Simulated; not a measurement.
# C2H9BO: the cost of one run

Program: an electronic-structure code, Gaussian basis. Level of theory: PBE0-D4, def2-SVP first, then def2-TZVP. These are calculated values, not measurements.

152 further runs of the same task are left out: 152 set aside as unsound or not needed.

### 1 Starting geometry

The guess: 13 atoms, charge 0, spin multiplicity 1.

Atoms are counted from 1 here; the program's logs count them from 0.

Bond lengths: B1–H2 1.407 Å, B1–C3 1.610 Å, B1–C4 1.608 Å, B1–H5 1.424 Å, B1–O6 1.574 Å, C3–H7 1.087 Å, C3–H8 1.089 Å, C3–H9 1.090 Å, C4–H10 1.087 Å, C4–H11 1.087 Å, C4–H12 1.087 Å, O6–H13 0.957 Å. Angles: H2–B1–C3 107.2°, H2–B1–C4 107.7°, H2–B1–H5 43.5°, H2–B1–O6 98.8°, C3–B1–C4 117.9°, C3–B1–H5 118.2°, C3–B1–O6 112.2°, C4–B1–H5 122.6°, C4–B1–O6 111.1°, H5–B1–O6 55.3°, B1–C3–H7 111.9°, B1–C3–H8 110.9°, B1–C3–H9 113.0°, H7–C3–H8 106.5°, H7–C3–H9 107.1°, H8–C3–H9 107.1°, B1–C4–H10 112.1°, B1–C4–H11 110.9° and more.

Geometry (Å):

```mol
C2H9BO
  3D, bonds by distance, orders not assigned

 13 12  0  0  0  0  0  0  0  0999 V2000
   -0.1377   -0.0401   -0.2556 B   0  0
   -0.8980    0.5965   -1.2536 H   0  0
    1.0273    0.9830    0.1794 C   0  0
   -1.1532   -0.5523    0.8804 C   0  0
   -0.3820   -0.2298   -1.6461 H   0  0
    0.4150   -1.2435   -1.1062 O   0  0
    0.6271    1.8738    0.6573 H   0  0
    1.7014    0.5218    0.8996 H   0  0
    1.6362    1.3171   -0.6607 H   0  0
   -1.6853    0.2698    1.3533 H   0  0
   -0.6204   -1.0800    1.6678 H   0  0
   -1.8957   -1.2410    0.4849 H   0  0
    1.3653   -1.1753   -1.2004 H   0  0
  1  2  8  0
  1  3  8  0
  1  4  8  0
  1  5  8  0
  1  6  8  0
  3  7  8  0
  3  8  8  0
  3  9  8  0
  4 10  8  0
  4 11  8  0
  4 12  8  0
  6 13  8  0
M  END
```

Distances that are to change: B1–O6 1.57 Å, H2–H5 1.05 Å, B1–H2 1.41 Å, H5–O6 1.40 Å.

### 2 Relaxing the guess with the reacting distances held

Contents of hold/in.yaml:

```yaml
crystal:
  periodic: [false, false, false]
  atoms:
    - {symbol: B, position_ang: [-0.137700, -0.040100, -0.255600]}
    - {symbol: H, position_ang: [-0.898000, 0.596500, -1.253600]}
    - {symbol: C, position_ang: [1.027300, 0.983000, 0.179400]}
    - {symbol: C, position_ang: [-1.153200, -0.552300, 0.880400]}
    - {symbol: H, position_ang: [-0.382000, -0.229800, -1.646100]}
    - {symbol: O, position_ang: [0.415000, -1.243500, -1.106200]}
    - {symbol: H, position_ang: [0.627100, 1.873800, 0.657300]}
    - {symbol: H, position_ang: [1.701400, 0.521800, 0.899600]}
    - {symbol: H, position_ang: [1.636200, 1.317100, -0.660700]}
    - {symbol: H, position_ang: [-1.685300, 0.269800, 1.353300]}
    - {symbol: H, position_ang: [-0.620400, -1.080000, 1.667800]}
    - {symbol: H, position_ang: [-1.895700, -1.241000, 0.484900]}
    - {symbol: H, position_ang: [1.365300, -1.175300, -1.200400]}
basis:
  gaussian: {orbitals: def2-SVP}
hamiltonian: {xc: pbe0, dispersion: d4}
relax: {f_tol: 0.04, max_steps: 150, escape_saddle: false, constraints: [{distance: [0, 5]}, {distance: [1, 4]}, {distance: [0, 1]}, {distance: [4, 5]}]}
```

Run with:

```
dft run in.yaml --threads 4 --pin off --events-out ev --progress --plain --max-ram 9574MiB
```

**Question.** How long does this run take on 4 threads of Arm Neoverse V1, shared host?

About 10 s.
